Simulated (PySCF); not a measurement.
# From one method to the next for CaTe

Starting from one script, swap the method and compare what comes out for CaTe.

Computed with PySCF 2.14.0. Level: each script names its method and basis.

4 further runs of the same task are left out: 1 for a known fault of the program, 3 that didn't finish.

## Step 1: The system as given

CaTe: 2 atoms, charge 0, spin multiplicity 1.

Bond lengths: Ca1–Te2 2.706 Å.

## Step 2: Base script

File input.py:

```python
from pyscf import gto, dft

mol = gto.M(
    atom='Ca 0 0 0; Te 0 0 2.706',
    basis='sbkjc',
    ecp={'Ca': 'sbkjc', 'Te': 'sbkjc'},
    charge=0,
    spin=0,
    verbose=3,
)
mf = dft.RKS(mol, xc='wb97')
mf.kernel()
mf.dip_moment()
print('orbital energies (hartree):', mf.mo_energy[..., max(0, mol.nelec[1]-3):mol.nelec[0]+3].round(4))
```

Run with:

```bash
$ OMP_NUM_THREADS=1 python input.py
```

Output:

```text
converged SCF energy = -8.66528723082624
Dipole moment(X, Y, Z, Debye): -0.00000, -0.00000, -12.60302
orbital energies (hartree): [-0.2762 -0.2495 -0.2495 -0.0719  0.0081  0.0081]
```

Wall time 1.2 s (1 thread of Arm Neoverse V1, shared host); peak memory 0.14 GiB.

It gives: E(SCF) = -8.665287 Eh, μ = 12.60 D.

The bond length is a typed value, not an optimised one.

## Step 3: MP2 (RHF)

Variant 1 changes step after the SCF: none → mp2; SCF type: RKS → RHF; functional: wb97 → none (Hartree–Fock).

input.py, as its differences from that of step 2:

```diff
@@ -1,2 +1,2 @@
-from pyscf import gto, dft
+from pyscf import gto, scf, mp
 
@@ -10,4 +10,5 @@
 )
-mf = dft.RKS(mol, xc='wb97')
+mf = scf.RHF(mol)
 mf.kernel()
+mp.MP2(mf).kernel()
 mf.dip_moment()
```

Run with:

```bash
$ OMP_NUM_THREADS=1 python input.py
```

Output:

```text
converged SCF energy = -8.45233292134115
E(RMP2) = -8.49833922334613  E_corr = -0.0460063020049778
E(SCS-RMP2) = -8.49918844008661  E_corr = -0.04685551874546
Dipole moment(X, Y, Z, Debye): -0.00000, -0.00000, -12.41031
orbital energies (hartree): [-0.2619 -0.2428 -0.2428 -0.0562  0.0155  0.0155]
```

Run time: 0.89 s. Hardware: 1 thread of Arm Neoverse V1, shared host.

Outcome: E(SCF) = -8.452333 Eh, E(MP2) − E(SCF) = -0.04601 Eh, μ = 12.41 D (of the SCF density).

## Step 4: Hse06

Variant 2 changes functional: wb97 → hse06.

input.py, as its differences from that of step 2:

```diff
@@ -10,3 +10,3 @@
 )
-mf = dft.RKS(mol, xc='wb97')
+mf = dft.RKS(mol, xc='hse06')
 mf.kernel()
```

Run with:

```bash
$ OMP_NUM_THREADS=1 python input.py
```

Output:

```text
converged SCF energy = -8.70216775403022
Dipole moment(X, Y, Z, Debye):  0.00000,  0.00000, -10.62533
orbital energies (hartree): [-0.2082 -0.1676 -0.1676 -0.1351 -0.0547 -0.0547]
```

It took 1.5 s on 1 thread of Arm Neoverse V1, shared host.

This run: E(SCF) = -8.702168 Eh, μ = 10.63 D.

## Step 5: ROKS

Variant 3 changes SCF type: RKS → ROKS.

input.py, as its differences from that of step 2:

```diff
@@ -10,3 +10,3 @@
 )
-mf = dft.RKS(mol, xc='wb97')
+mf = dft.ROKS(mol, xc='wb97')
 mf.kernel()
```

Run with:

```bash
$ OMP_NUM_THREADS=1 python input.py
```

Output:

```text
converged SCF energy = -8.66528723082623
Dipole moment(X, Y, Z, Debye): -0.00000, -0.00000, -12.60302
orbital energies (hartree): [-0.2762 -0.2495 -0.2495 -0.0719  0.0081  0.0081]
```

Run time: 1.5 s. Hardware: 1 thread of Arm Neoverse V1, shared host.

Outcome: E(SCF) = -8.665287 Eh (no change), μ = 12.60 D.

## Step 6: Pw6b95

Variant 4 changes functional: wb97 → pw6b95.

input.py, as its differences from that of step 2:

```diff
@@ -10,3 +10,3 @@
 )
-mf = dft.RKS(mol, xc='wb97')
+mf = dft.RKS(mol, xc='pw6b95')
 mf.kernel()
```

Run with:

```bash
$ OMP_NUM_THREADS=1 python input.py
```

Output:

```text
converged SCF energy = -8.68141824862723
Dipole moment(X, Y, Z, Debye): -0.00000, -0.00000, -10.61140
orbital energies (hartree): [-0.2177 -0.1793 -0.1793 -0.1192 -0.0411 -0.0411]
```

Run time: 1.3 s. Hardware: 1 thread of Arm Neoverse V1, shared host.

Outcome: E(SCF) = -8.681418 Eh, μ = 10.61 D.

## Step 7: TDDFT

Variant 5 changes step after the SCF: none → tddft; number of roots: none → 5.

input.py, as its differences from that of step 2:

```diff
@@ -1,2 +1,2 @@
-from pyscf import gto, dft
+from pyscf import gto, dft, tdscf
 
@@ -12,2 +12,6 @@
 mf.kernel()
+td = tdscf.TDDFT(mf)
+td.nstates = 5
+td.kernel()
+td.analyze(verbose=3)
 mf.dip_moment()
```

Run with:

```bash
$ OMP_NUM_THREADS=1 python input.py
```

Output:

```text
converged SCF energy = -8.66528723082624
Excitation energies (eV)
[0.70023848 0.70023848 2.27087913 3.14121298 3.2490526 ]

** Singlet excitation energies and oscillator strengths **
Excited State   1:      0.70024 eV   1770.60 nm  f=0.0087
Excited State   2:      0.70024 eV   1770.60 nm  f=0.0087
Excited State   3:      2.27088 eV    545.97 nm  f=0.1873
Excited State   4:      3.14121 eV    394.70 nm  f=0.0000
Excited State   5:      3.24905 eV    381.60 nm  f=0.0000
Dipole moment(X, Y, Z, Debye): -0.00000, -0.00000, -12.60302
orbital energies (hartree): [-0.2762 -0.2495 -0.2495 -0.0719  0.0081  0.0081]
```

Run time: 2 s. Hardware: 1 thread of Arm Neoverse V1, shared host.

This run: E(SCF) = -8.665287 Eh (no change), μ = 12.60 D, excitations 0.70, 0.70, 2.27, 3.14, 3.25 eV.

Spectrum from the printed roots.

excitation energy (eV) (relative intensity): 0.70 (9), 2.27 (100)

## Step 8: Revtpss

Variant 6 changes functional: wb97 → revtpss.

input.py, as its differences from that of step 2:

```diff
@@ -10,3 +10,3 @@
 )
-mf = dft.RKS(mol, xc='wb97')
+mf = dft.RKS(mol, xc='revtpss')
 mf.kernel()
```

Run with:

```bash
$ OMP_NUM_THREADS=1 python input.py
```

Output:

```text
converged SCF energy = -8.70002606417139
Dipole moment(X, Y, Z, Debye): -0.00000, -0.00000, -9.87506
orbital energies (hartree): [-0.2003 -0.1546 -0.1546 -0.1362 -0.0542 -0.0542]
```

Wall time 1.5 s (1 thread of Arm Neoverse V1, shared host).

This run: E(SCF) = -8.700026 Eh, μ = 9.88 D.

## Step 9: All runs together

| run | E(SCF) (hartree) | from base (eV) | SCF dipole (D) | after the SCF |
| --- | --- | --- | --- | --- |
| base | -8.665287 | 0 | 12.60 | n/a |
| MP2 (RHF) | -8.452333 | not comparable | 12.41 | MP2 correlation -1.252 eV |
| hse06 | -8.702168 | not comparable | 10.63 | n/a |
| ROKS | -8.665287 | 0.0000 | 12.60 | n/a |
| pw6b95 | -8.681418 | not comparable | 10.61 | n/a |
| TDDFT | -8.665287 | 0.0000 | 12.60 | lowest root found 0.70 eV |
| revtpss | -8.700026 | not comparable | 9.88 | n/a |

Wall time on 1 thread of Arm Neoverse V1, shared host, start-up included: base 1.2 s; MP2 (RHF) 0.89 s; hse06 1.5 s; ROKS 1.5 s; pw6b95 1.3 s; TDDFT 2 s; revtpss 1.5 s.

In words: No change of the SCF energy comes from ROKS. Total energies of different functionals can't be compared with each other; differences within one functional can.
